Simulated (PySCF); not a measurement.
# C₃H₉NSi: runs on many settings, part 2 of 2

PySCF 2.14.0. Atoms count from 0. The steps go on from the part before.

**5. TDDFT and polarisability: wB97X/def2-SVPD**

The job: settings as JSON, then the geometry in Å.

```
{"job": {"kind": "uv", "xc": "wB97X", "basis": "def2-SVPD", "nstates": 12, "ntriplets": 0, "tda": false, "scf": {"guess": "atom"}}, "charge": 0, "multiplicity": 1}
C     -2.277715     0.134594    -0.014263
C     -1.369019     0.449922     1.128102
N     -0.186972     0.084822     1.294580
Si     0.977598    -0.851942     0.449026
C      2.341876     0.381706    -0.010188
H     -3.201196    -0.302963     0.361607
H     -1.801251    -0.549163    -0.710339
H     -2.536130     1.058039    -0.531303
H     -1.814857     1.084405     1.900089
H      1.413271    -1.808511     1.466804
H      0.577269    -1.582358    -0.768647
H      3.210167    -0.137972    -0.402544
H      2.009811     1.089239    -0.764365
H      2.656470     0.949710     0.859300
```

Method: TDDFT wB97X/def2-SVPD, vertical, gas phase, core orbitals frozen in the response.

The log of the run:

```text
final grid: 104896 points
cycle   1  E = -463.5359789971  dE =  1.471e+00  |g| = 8.718e-01  |ddm| = 4.868e+00
cycle   2  E = -463.5612091956  dE = -2.523e-02  |g| = 8.366e-01  |ddm| = 3.095e+00
cycle   3  E = -463.7165724495  dE = -1.554e-01  |g| = 1.246e-01  |ddm| = 1.721e+00
cycle   4  E = -463.7201452115  dE = -3.573e-03  |g| = 3.662e-02  |ddm| = 2.089e-01
cycle   5  E = -463.7205344461  dE = -3.892e-04  |g| = 4.722e-03  |ddm| = 8.678e-02
cycle   6  E = -463.7205466943  dE = -1.225e-05  |g| = 1.984e-03  |ddm| = 2.101e-02
cycle   7  E = -463.7205483054  dE = -1.611e-06  |g| = 5.612e-04  |ddm| = 6.887e-03
cycle   8  E = -463.7205484672  dE = -1.618e-07  |g| = 1.631e-04  |ddm| = 2.242e-03
cycle   9  E = -463.7205484803  dE = -1.305e-08  |g| = 3.320e-05  |ddm| = 6.414e-04
cycle  10  E = -463.7205484810  dE = -6.939e-10  |g| = 7.741e-06  |ddm| = 1.636e-04
converged SCF energy = -463.7205484810

Static polarisability (au): isotropic 72.218, principal 61.649 64.897 90.107

Singlet excitations
state   eV       nm        f      main configurations
  1   4.2983    288.4   0.00083   H->L 0.91
  2   6.8509    181.0   0.00859   H->L+1 0.71, H->L+5 0.13, H->L+2 0.09
  3   7.3796    168.0   0.03710   H->L+2 0.57, H->L+6 0.12, H->L+3 0.09
  4   7.7202    160.6   0.02359   H->L+4 0.53, H-1->L 0.20, H->L+3 0.14
  5   7.8259    158.4   0.64685   H-1->L 0.69, H->L+4 0.14
  6   8.0868    153.3   0.02362   H->L+5 0.32, H->L+3 0.30, H->L+4 0.16
  7   8.4237    147.2   0.01982   H-2->L 0.49, H-1->L+1 0.10
  8   8.5265    145.4   0.03472   H->L+5 0.33, H->L+3 0.22, H-1->L+1 0.10
  9   8.6091    144.0   0.03902   H-1->L+1 0.20, H-2->L 0.20, H-1->L+2 0.19
 10   8.6944    142.6   0.04898   H->L+6 0.37, H->L+7 0.31
 11   8.8788    139.6   0.04390   H-1->L+2 0.35, H-1->L+1 0.21, H->L+6 0.13
 12   9.0205    137.4   0.01282   H->L+7 0.39, H->L+6 0.14, H-4->L 0.10
```

It took 26 s on 1 thread of Arm Neoverse V2, shared host; peak memory 0.87 GiB.

Key values: HOMO -9.10 eV, LUMO 1.78 eV; lowest singlet 4.30 eV.

**6. Shielding tensors: PBE0/pcSseg-1**

Same as in step 5 but for these lines:

```diff
@@ -1,2 +1,2 @@
-{"job": {"kind": "uv", "xc": "wB97X", "basis": "def2-SVPD", "nstates": 12, "ntriplets": 0, "tda": false, "scf": {"guess": "atom"}}, "charge": 0, "multiplicity": 1}
+{"job": {"kind": "nmr", "xc": "PBE0", "basis": "pcSseg-1", "pop": true, "scf": {"guess": "sap"}}, "charge": 0, "multiplicity": 1}
 C     -2.277715     0.134594    -0.014263
```

Level: GIAO PBE0/pcSseg-1 NMR shielding, non-relativistic, gas phase.

The log of the run:

```text
final grid: 104896 points
cycle   1  E = -455.0017675998  dE =  6.227e+00  |g| = 4.685e+00  |ddm| = 3.026e+01
cycle   2  E = -431.3580886557  dE =  2.364e+01  |g| = 8.820e+00  |ddm| = 3.109e+01
cycle   3  E = -461.2084241681  dE = -2.985e+01  |g| = 2.999e+00  |ddm| = 7.729e+00
cycle   4  E = -462.4603542000  dE = -1.252e+00  |g| = 1.899e+00  |ddm| = 3.655e+00
cycle   5  E = -463.5915257750  dE = -1.131e+00  |g| = 2.909e-01  |ddm| = 1.868e+00
cycle   6  E = -463.5982085047  dE = -6.683e-03  |g| = 2.534e-01  |ddm| = 3.705e-01
cycle   7  E = -463.6114773880  dE = -1.327e-02  |g| = 5.367e-02  |ddm| = 2.167e-01
cycle   8  E = -463.6121521332  dE = -6.747e-04  |g| = 1.202e-02  |ddm| = 5.335e-02
cycle   9  E = -463.6121868947  dE = -3.476e-05  |g| = 4.012e-03  |ddm| = 1.391e-02
cycle  10  E = -463.6121911039  dE = -4.209e-06  |g| = 1.043e-03  |ddm| = 4.819e-03
cycle  11  E = -463.6121913478  dE = -2.439e-07  |g| = 2.294e-04  |ddm| = 1.214e-03
cycle  12  E = -463.6121913620  dE = -1.422e-08  |g| = 4.054e-05  |ddm| = 2.797e-04
cycle  13  E = -463.6121913625  dE = -4.775e-10  |g| = 7.741e-06  |ddm| = 6.426e-05
converged SCF energy = -463.6121913625

GIAO shielding tensors (ppm)
atom      isotropic    diamagn.    paramagn.     s11        s22        s33       span
  0 C      157.523     253.626     -96.103    134.965    150.286    187.318     52.353
  1 C        9.750     251.189    -241.439    -89.998     -6.526    125.774    215.772
  2 N     -113.939     332.333    -446.272   -453.134   -146.989    258.305    711.439
  3 Si     401.165     881.853    -480.688    365.559    396.667    441.268     75.708
  4 C      190.448     253.638     -63.190    182.032    191.252    198.062     16.029
  5 H       29.660      28.721       0.940     27.270     27.561     34.150      6.880
  6 H       29.690      32.706      -3.016     25.879     30.349     32.842      6.963
  7 H       29.749      30.395      -0.645     27.294     27.924     34.030      6.735
  8 H       23.004      29.087      -6.083     20.109     23.244     25.658      5.549
  9 H       26.649      29.938      -3.289     23.943     24.744     31.259      7.316
 10 H       26.299      31.021      -4.722     23.004     25.401     30.494      7.489
 11 H       31.732      29.298       2.434     27.780     28.187     39.229     11.448
 12 H       31.515      32.633      -1.117     27.353     29.233     37.960     10.606
 13 H       31.082      30.355       0.727     27.075     28.184     37.986     10.911
```

Wall time 13 s (1 thread of Arm Neoverse V2, shared host); peak memory 0.71 GiB.

In short: δ C1 177.2, C0 29.4, C4 -3.5, N2 381.7, H8 8.71, H9 5.24 ppm (means over like atoms).

**7. Comparing the runs: electronic excitations**

Excitations and ground-state properties, with basis size and wall time:

```
            run  lowest singlet (eV)  brightest (eV)      f  gap (eV)  α (Å³)  μ (D)  functions  time
 PBE0/def2-SVPD                 4.23            7.18  0.371      6.25   10.88   1.85        176  17 s
wB97X/def2-SVPD                 4.30            7.83  0.647     10.89   10.70   1.93        176  26 s
```

**8. Results**

This closing draws on all 2 parts.

```
                                                              quantity                        value
                                13C shifts against TMS (PBE0/pcSseg-1)        177.2, 29.4, -3.5 ppm
1H shifts against TMS (PBE0/pcSseg-1, means over atoms taken as alike)   8.71, 5.24, 2.02, 0.27 ppm
                                15N shifts against NH3 (PBE0/pcSseg-1)                    381.7 ppm
                               29Si shifts against TMS (PBE0/pcSseg-1)                    -52.0 ppm
                                       lowest singlet (PBE0/def2-SVPD)  4.23 eV (293 nm), f = 0.001
                              brightest single state of those computed  state 5, 7.18 eV, f = 0.371
                                                        lowest triplet                      3.65 eV
                      largest coupling of the table (PBE0/Sadlej pVTZ)   1J(Si,H) Si3–H9, -181.3 Hz
                                           range of the lowest singlet              4.23 to 4.30 eV
```

**Reading.** Single values in the summary come from the first run of each kind that ended normally (PBE0/pcSseg-1; PBE0/def2-SVPD; PBE0/Sadlej pVTZ), which need not be the best level. At PBE0/pcSseg-1: The widest tensor belongs to N2: span 711 ppm, with a paramagnetic part of -446 ppm. The first singlet state (HOMO→LUMO 0.98) lies at 4.23 eV and is dark; of the 6 states computed, the strongest absorption comes from state 5 at 7.18 eV. The lowest triplet lies 0.58 eV below the lowest singlet (triplets in Tamm-Dancoff, singlets in full TDDFT). States above −ε(HOMO) lie where TDDFT describes them poorly and they hang on the basis; the brightest is among them. Of the pairs tabulated at PBE0/Sadlej pVTZ, Si3–H9 (mean over like pairs) couples most strongly (-181.3 Hz; Fermi contact -182.4 Hz). Couplings across rotatable bonds belong to this one conformer; where others are populated, the observed values are averages. The lowest singlet runs from 4.23 eV (PBE0/def2-SVPD) to 4.30 eV (wB97X/def2-SVPD), while the orbital gap spans 6.25 to 10.89 eV: the excitation energy moves far less from run to run than the orbital gap does. The lowest state need not be the same one in every run. The runs solved for a few states only, so the brightest column depends on that window. Couplings from bases without tight functions are rough.
